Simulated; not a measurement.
# LaSb: one cell under several functionals

Aim: hold the geometry of LaSb and change the functional (LDA, PBEsol, r²SCAN), with LAPW and PAW, to see how pressure and electronic structure move. Some runs scale the volume too.

Program: an electronic-structure code. Level of theory: DFT, scalar-relativistic, functionals as named in each step. These are calculated values, not measurements.

1 further run of the same task is left out (set aside as unsound or not needed).

## (1) Starting point

The structure is cubic, space group Fm-3m (No. 225). The conventional cell has a = 6.551 Å, b = 6.551 Å, c = 6.551 Å, α = 90.00°, β = 90.00°, γ = 90.00°. La (site symmetry m-3m) has 6 Sb at 3.28 Å as nearest neighbours. Around Sb (site symmetry m-3m) lie 6 La at 3.28 Å.

As a file:

```cif
data_structure
_symmetry_space_group_name_H-M 'P 1'
_symmetry_Int_Tables_number 1
_cell_length_a 4.6319
_cell_length_b 4.6319
_cell_length_c 4.6319
_cell_angle_alpha 60.000
_cell_angle_beta 60.000
_cell_angle_gamma 60.000
_cell_volume 70.27
loop_
_atom_site_label
_atom_site_type_symbol
_atom_site_fract_x
_atom_site_fract_y
_atom_site_fract_z
_atom_site_occupancy
La1 La 0.00000 0.00000 0.00000 1
Sb1 Sb 0.50000 0.50000 0.50000 1
```

Atoms are numbered in the order of the input: La1, Sb2.

## (2) LDA, LAPW

The input, input.yaml:

```yaml
crystal:
  lattice:
    - [0.0, 3.2752832364, 3.2752832364]
    - [3.2752832364, 0.0, 3.2752832364]
    - [3.2752832364, 3.2752832364, 0.0]
  atoms:
    - { symbol: La, position: [0.0, 0.0, 0.0] }
    - { symbol: Sb, position: [0.5, 0.5, 0.5] }
kpoints:
  mp_grid: { grid: [11, 11, 11] }
  band_path:
    path:
      - [0.0, 0.0, 0.0]
      - [0.5, 0.0, 0.5]
      - [0.625, 0.25, 0.625]
      - [0.375, 0.375, 0.75]
      - [0.0, 0.0, 0.0]
      - [0.5, 0.5, 0.5]
      - [0.5, 0.25, 0.75]
      - [0.5, 0.0, 0.5]
    npoints: 5
scf:
  occupations: { method: fermi_dirac, width: 0.03 }
hamiltonian:
  xc: lda
  pseudopotentials: { kind: all_electron, lapw: { basis_error: 0.0005 } }
output:
  forces: true
  stress: true
  eigenvalues: true
```

Started as:

```console
$ dft run input.yaml --threads 1 --pin off --max-ram 2048MiB --backend cpu --events-out ev --progress --plain --runs-dir out
```

Standard output (excerpt; [...] marks lines left out):

```text
LAPW: plane waves up to 6.708 Å⁻¹, error target 5.0e-4 eV per atom; small_component_spin mean_spin; Sb in spheres of 1.673 Å, 23 of its electrons in bands, Dirac shells []; La in spheres of 1.602 Å, 29 of its electrons in bands, Dirac shells []
[...]
Pseudopotentials: kind: all_electron
Pseudopotential: La, LAPW, valence charge 29, Koelling and Harmon's equation, gaussian nucleus
Pseudopotential: Sb, LAPW, valence charge 23, Koelling and Harmon's equation, gaussian nucleus
Functional definition: SPW92
[...]
Crystal: 2 atoms, lattice volume = 70.271 Å³
Basis set: ecut = 171.43997416954122 eV, 339 PW (Γ), exchange–correlation at level 2
Bands: 32, of which v1, the nominal top of the filled ones, is band 26 counted from 1 (25 counted from 0)
Symmetry: 48 space group operations
Space group: Fm-3m (ITA 225), of the structure as read, at distance tolerance 4.1e-5 Å
k-points: 56 of 1331
[...]
SCF iter   1: F=—  HF=-407156.687903 eV  |F-HF|=—  |Δ(HF+E_count)|=         —  Δρ=1.65e-2  dr2=4.27e-1  ethr=8.22e-4  ⟨swp⟩=2.0  Hψ=11335  notcnv=0
[...]
the basis was enlarged: its passes take 150.3 KiB over the memory plan, 1 of 1 planned eigensolver slots
[...]
SCF iter   7: F=-407156.585282 eV  HF=-407156.585282 eV  |F-HF|=9.90e-10  |Δ(HF+E_count)|=   8.85e-9  Δρ=3.10e-6  dr2=7.05e-9  ethr=2.37e-10  ⟨swp⟩=2.9  Hψ=5842  notcnv=0
[...]
NSCF: frozen V_eff on 36 k-points
SCF converged after 7 iterations
Free energy (F): -407156.585282 eV
[...]
E sigma→0 (E₀):  -407156.584933 eV
Entropy (-TS):   -0.000698 eV (-0.349 meV/atom)
Fermi energy:    11.750004 eV
[...]
--- Forces (eV/Å), atoms counted from 1 ---
  atom   1  La     0.00000000    -0.00000000    -0.00000000
  atom   2  Sb     0.00000000    -0.00000000     0.00000000
[...]
--- Stress (GPa, compression-positive) ---
       -3.636811      -0.000000       0.000000
       -0.000000      -3.636811       0.000000
        0.000000       0.000000      -3.636811
  P = ⅓ Tr σ = -3.6368 GPa (-36.368 kbar)
--- Band table (eV; the first three rows and the last of 56) ---
[...]
```

Wall time 17 s (1 thread of Arm Neoverse V2, shared host); peak memory 0.38 GiB.

In short: pressure -3.64 GPa; no gap.

## (3) LDA, PAW

Changes to input.yaml since step 2:

```diff
@@ -25,3 +25,3 @@
   xc: lda
-  pseudopotentials: { kind: all_electron, lapw: { basis_error: 0.0005 } }
+  pseudopotentials: { kind: paw }
 output:
@@ -30 +30,2 @@
   eigenvalues: true
+  efg: { contact_densities: true }
```

Started as:

```console
$ dft run input.yaml --threads 1 --pin off --max-ram 2048MiB --backend cpu --events-out ev --progress --plain --runs-dir out
```

Standard output (excerpt; [...] marks lines left out):

```text
Sb, La: output.efg is read without spin–orbit coupling, which moves field gradients at and beside such atoms by some per cent and up to a factor of two; PAW files take it under magnetization.noncollinear and magnetization.spin_orbit
[...]
Pseudopotentials: kind: paw
Pseudopotential: La, paw, valence charge 11, recommended cutoff 420 eV (normal)
Pseudopotential: Sb, paw, valence charge 15, recommended cutoff 420 eV (normal)
[... 1 set-up line as earlier in the session ...]
[...]
Crystal: 2 atoms, lattice volume = 70.271 Å³
Basis set: ecut = 420 eV, 1363 PW (Γ)
Bands: 17, of which v1, the nominal top of the filled ones, is band 13 counted from 1 (12 counted from 0)
[... 2 set-up lines as earlier in the session ...]
k-points: 56 of 1331
[...]
  atom   1  La    -0.00000000     0.00000000    -0.00000000
  atom   2  Sb     0.00000000    -0.00000000     0.00000000
[...]
--- Stress (GPa, compression-positive) ---
       -3.658487      -0.000000      -0.000000
       -0.000000      -3.658487       0.000000
        0.000000       0.000000      -3.658487
  P = ⅓ Tr σ = -3.6585 GPa (-36.585 kbar)
--- PAW observables at the nuclei: V_zz in 10²¹ V/m², potentials from the cell's mean, atoms counted from 1 ---
  atom   1  La V_zz =    +0.000000   η = 0.0000   by run symmetry: forbidden
            electrostatic potential = -9874.523013 V   contact ρ = 2238432.677023 e/Å³
  atom   2  Sb V_zz =    +0.000000   η = 0.0000   by run symmetry: forbidden
            electrostatic potential = -8410.551204 V   contact ρ = 1344720.208312 e/Å³
--- Band table (eV; the first three rows and the last of 56) ---
  k-point 0: bands = ["-23.5991", "-18.5213", "-18.5213", "-18.4941", "-18.4941", "-18.4941", "-7.1500", "-7.1500", "-7.1500", "0.0864", "9.1917", "9.1917", "9.1917", "10.2842", "10.2842", "10.2842", "10.7738"]
[...]
```

Run time: 6.9 s. Hardware: 1 thread of Arm Neoverse V2, shared host; peak memory 0.44 GiB.

Read from it: pressure -3.66 GPa; no gap.

## (4) LDA, LAPW, volume × 0.96

The input, input.yaml:

```yaml
crystal:
  lattice:
    - [0.0, 3.2310172258, 3.2310172258]
    - [3.2310172258, 0.0, 3.2310172258]
    - [3.2310172258, 3.2310172258, 0.0]
  atoms:
    - { symbol: La, position: [0.0, 0.0, 0.0] }
    - { symbol: Sb, position: [0.5, 0.5, 0.5] }
kpoints:
  mp_grid: { grid: [11, 11, 11] }
scf:
  occupations: { method: fermi_dirac, width: 0.03 }
hamiltonian:
  xc: lda
  pseudopotentials: { kind: all_electron, lapw: { basis_error: 0.0005 } }
output:
  forces: true
  stress: true
  eigenvalues: true
```

Started as:

```console
$ dft run input.yaml --threads 1 --pin off --max-ram 2048MiB --backend cpu --events-out ev --progress --plain --runs-dir out
```

Standard output (excerpt; [...] marks lines left out):

```text
LAPW: plane waves up to 6.818 Å⁻¹, error target 5.0e-4 eV per atom; small_component_spin mean_spin; Sb in spheres of 1.653 Å, 23 of its electrons in bands, Dirac shells []; La in spheres of 1.578 Å, 29 of its electrons in bands, Dirac shells []
[...]
[... 4 set-up lines as earlier in the session ...]
[...]
Crystal: 2 atoms, lattice volume = 67.460 Å³
Basis set: ecut = 177.11975103579073 eV, 339 PW (Γ), exchange–correlation at level 2
Bands: 32, of which v1, the nominal top of the filled ones, is band 26 counted from 1 (25 counted from 0)
[... 2 set-up lines as earlier in the session ...]
k-points: 56 of 1331
[...]
SCF iter   1: F=—  HF=-407156.723363 eV  |F-HF|=—  |Δ(HF+E_count)|=         —  Δρ=1.63e-2  dr2=3.76e-1  ethr=7.24e-4  ⟨swp⟩=2.1  Hψ=11366  notcnv=0
[...]
the basis was enlarged: its passes take 149.4 KiB over the memory plan, 1 of 1 planned eigensolver slots
[...]
SCF iter   7: F=-407156.632022 eV  HF=-407156.632022 eV  |F-HF|=4.66e-10  |Δ(HF+E_count)|=   5.44e-8  Δρ=3.09e-6  dr2=6.84e-9  ethr=1.76e-10  ⟨swp⟩=2.6  Hψ=5807  notcnv=0
[...]
SCF converged after 7 iterations
Free energy (F): -407156.632022 eV
[...]
E sigma→0 (E₀):  -407156.631728 eV
Entropy (-TS):   -0.000588 eV (-0.294 meV/atom)
Fermi energy:    12.363641 eV
[...]
--- Forces (eV/Å), atoms counted from 1 ---
  atom   1  La    -0.00000000    -0.00000000    -0.00000000
  atom   2  Sb     0.00000000    -0.00000000    -0.00000000
[...]
--- Stress (GPa, compression-positive) ---
       -1.613738       0.000000      -0.000000
        0.000000      -1.613738      -0.000000
       -0.000000      -0.000000      -1.613738
  P = ⅓ Tr σ = -1.6137 GPa (-16.137 kbar)
--- Band table (eV; the first three rows and the last of 56) ---
[...]
```

Wall time 14 s (1 thread of Arm Neoverse V2, shared host); peak memory 0.38 GiB.

Read from it: pressure -1.61 GPa; no gap.

## (5) LDA, PAW, volume × 0.96

Changes to input.yaml since step 4:

```diff
@@ -14,3 +14,3 @@
   xc: lda
-  pseudopotentials: { kind: all_electron, lapw: { basis_error: 0.0005 } }
+  pseudopotentials: { kind: paw }
 output:
@@ -19 +19,2 @@
   eigenvalues: true
+  efg: { contact_densities: true }
```

Started as:

```console
$ dft run input.yaml --threads 1 --pin off --max-ram 2048MiB --backend cpu --events-out ev --progress --plain --runs-dir out
```

Standard output (excerpt; [...] marks lines left out):

```text
Sb, La: output.efg is read without spin–orbit coupling, which moves field gradients at and beside such atoms by some per cent and up to a factor of two; PAW files take it under magnetization.noncollinear and magnetization.spin_orbit
[...]
[... 4 set-up lines as earlier in the session ...]
[...]
Crystal: 2 atoms, lattice volume = 67.460 Å³
Basis set: ecut = 420 eV, 1363 PW (Γ)
Bands: 17, of which v1, the nominal top of the filled ones, is band 13 counted from 1 (12 counted from 0)
[... 2 set-up lines as earlier in the session ...]
k-points: 56 of 1331
[...]
  atom   1  La    -0.00000000    -0.00000000    -0.00000000
  atom   2  Sb     0.00000000    -0.00000000     0.00000000
[...]
--- Stress (GPa, compression-positive) ---
       -1.640044      -0.000000       0.000000
        0.000000      -1.640044      -0.000000
        0.000000       0.000000      -1.640044
  P = ⅓ Tr σ = -1.6400 GPa (-16.400 kbar)
--- PAW observables at the nuclei: V_zz in 10²¹ V/m², potentials from the cell's mean, atoms counted from 1 ---
  atom   1  La V_zz =    +0.000000   η = 0.0000   by run symmetry: forbidden
            electrostatic potential = -9875.324474 V   contact ρ = 2238433.279813 e/Å³
  atom   2  Sb V_zz =    -0.000000   η = 0.0000   by run symmetry: forbidden
            electrostatic potential = -8411.179334 V   contact ρ = 1344720.313064 e/Å³
--- Band table (eV; the first three rows and the last of 56) ---
  k-point 0: bands = ["-22.9643", "-18.0403", "-18.0403", "-18.0098", "-18.0098", "-18.0098", "-6.5266", "-6.5266", "-6.5266", "0.4822", "9.7179", "9.7179", "9.7179", "10.7848", "10.7848", "10.7848", "11.3870"]
[...]
```

It took 5.7 s on 1 thread of Arm Neoverse V2, shared host; peak memory 0.43 GiB.

In short: pressure -1.64 GPa; no gap.

## (6) PBEsol, LAPW

The input, input.yaml:

```yaml
crystal:
  lattice:
    - [0.0, 3.2752832364, 3.2752832364]
    - [3.2752832364, 0.0, 3.2752832364]
    - [3.2752832364, 3.2752832364, 0.0]
  atoms:
    - { symbol: La, position: [0.0, 0.0, 0.0] }
    - { symbol: Sb, position: [0.5, 0.5, 0.5] }
kpoints:
  mp_grid: { grid: [11, 11, 11] }
  band_path:
    path:
      - [0.0, 0.0, 0.0]
      - [0.5, 0.0, 0.5]
      - [0.625, 0.25, 0.625]
      - [0.375, 0.375, 0.75]
      - [0.0, 0.0, 0.0]
      - [0.5, 0.5, 0.5]
      - [0.5, 0.25, 0.75]
      - [0.5, 0.0, 0.5]
    npoints: 5
scf:
  occupations: { method: fermi_dirac, width: 0.03 }
hamiltonian:
  xc: pbesol
  pseudopotentials: { kind: all_electron, lapw: { basis_error: 0.0005 } }
output:
  forces: true
  stress: true
  eigenvalues: true
```

Started as:

```console
$ dft run input.yaml --threads 1 --pin off --max-ram 2048MiB --backend cpu --events-out ev --progress --plain --runs-dir out
```

Standard output (excerpt; [...] marks lines left out):

```text
LAPW: plane waves up to 6.724 Å⁻¹, error target 5.0e-4 eV per atom; small_component_spin mean_spin; Sb in spheres of 1.669 Å, 23 of its electrons in bands, Dirac shells []; La in spheres of 1.606 Å, 29 of its electrons in bands, Dirac shells []
[...]
[... 3 set-up lines as earlier in the session ...]
Functional definition: PBEsol
[...]
Crystal: 2 atoms, lattice volume = 70.271 Å³
Basis set: ecut = 172.2774100006226 eV, 339 PW (Γ), exchange–correlation at level 2
Bands: 32, of which v1, the nominal top of the filled ones, is band 26 counted from 1 (25 counted from 0)
[... 2 set-up lines as earlier in the session ...]
k-points: 56 of 1331
[...]
the basis was enlarged: its passes take 204.2 KiB over the memory plan, 1 of 1 planned eigensolver slots
[...]
SCF iter   7: F=-407313.710000 eV  HF=-407313.710000 eV  |F-HF|=7.57e-10  |Δ(HF+E_count)|=   1.95e-8  Δρ=2.45e-6  dr2=4.63e-9  ethr=1.03e-10  ⟨swp⟩=3.0  Hψ=5896  notcnv=0
[...]
NSCF: frozen V_eff on 36 k-points
SCF converged after 7 iterations
Free energy (F): -407313.710000 eV
[...]
E sigma→0 (E₀):  -407313.709670 eV
Entropy (-TS):   -0.000660 eV (-0.330 meV/atom)
Fermi energy:    11.896598 eV
[...]
--- Forces (eV/Å), atoms counted from 1 ---
  atom   1  La     0.00000000    -0.00000000    -0.00000000
  atom   2  Sb     0.00000000     0.00000000     0.00000000
[...]
--- Stress (GPa, compression-positive) ---
       -2.339048      -0.000000       0.000000
       -0.000000      -2.339048       0.000000
        0.000000       0.000000      -2.339048
  P = ⅓ Tr σ = -2.3390 GPa (-23.390 kbar)
--- Band table (eV; the first three rows and the last of 56) ---
[...]
```

Wall time 17 s (1 thread of Arm Neoverse V2, shared host); peak memory 0.39 GiB.

In short: pressure -2.34 GPa; no gap.

[end of part 1 of 2]
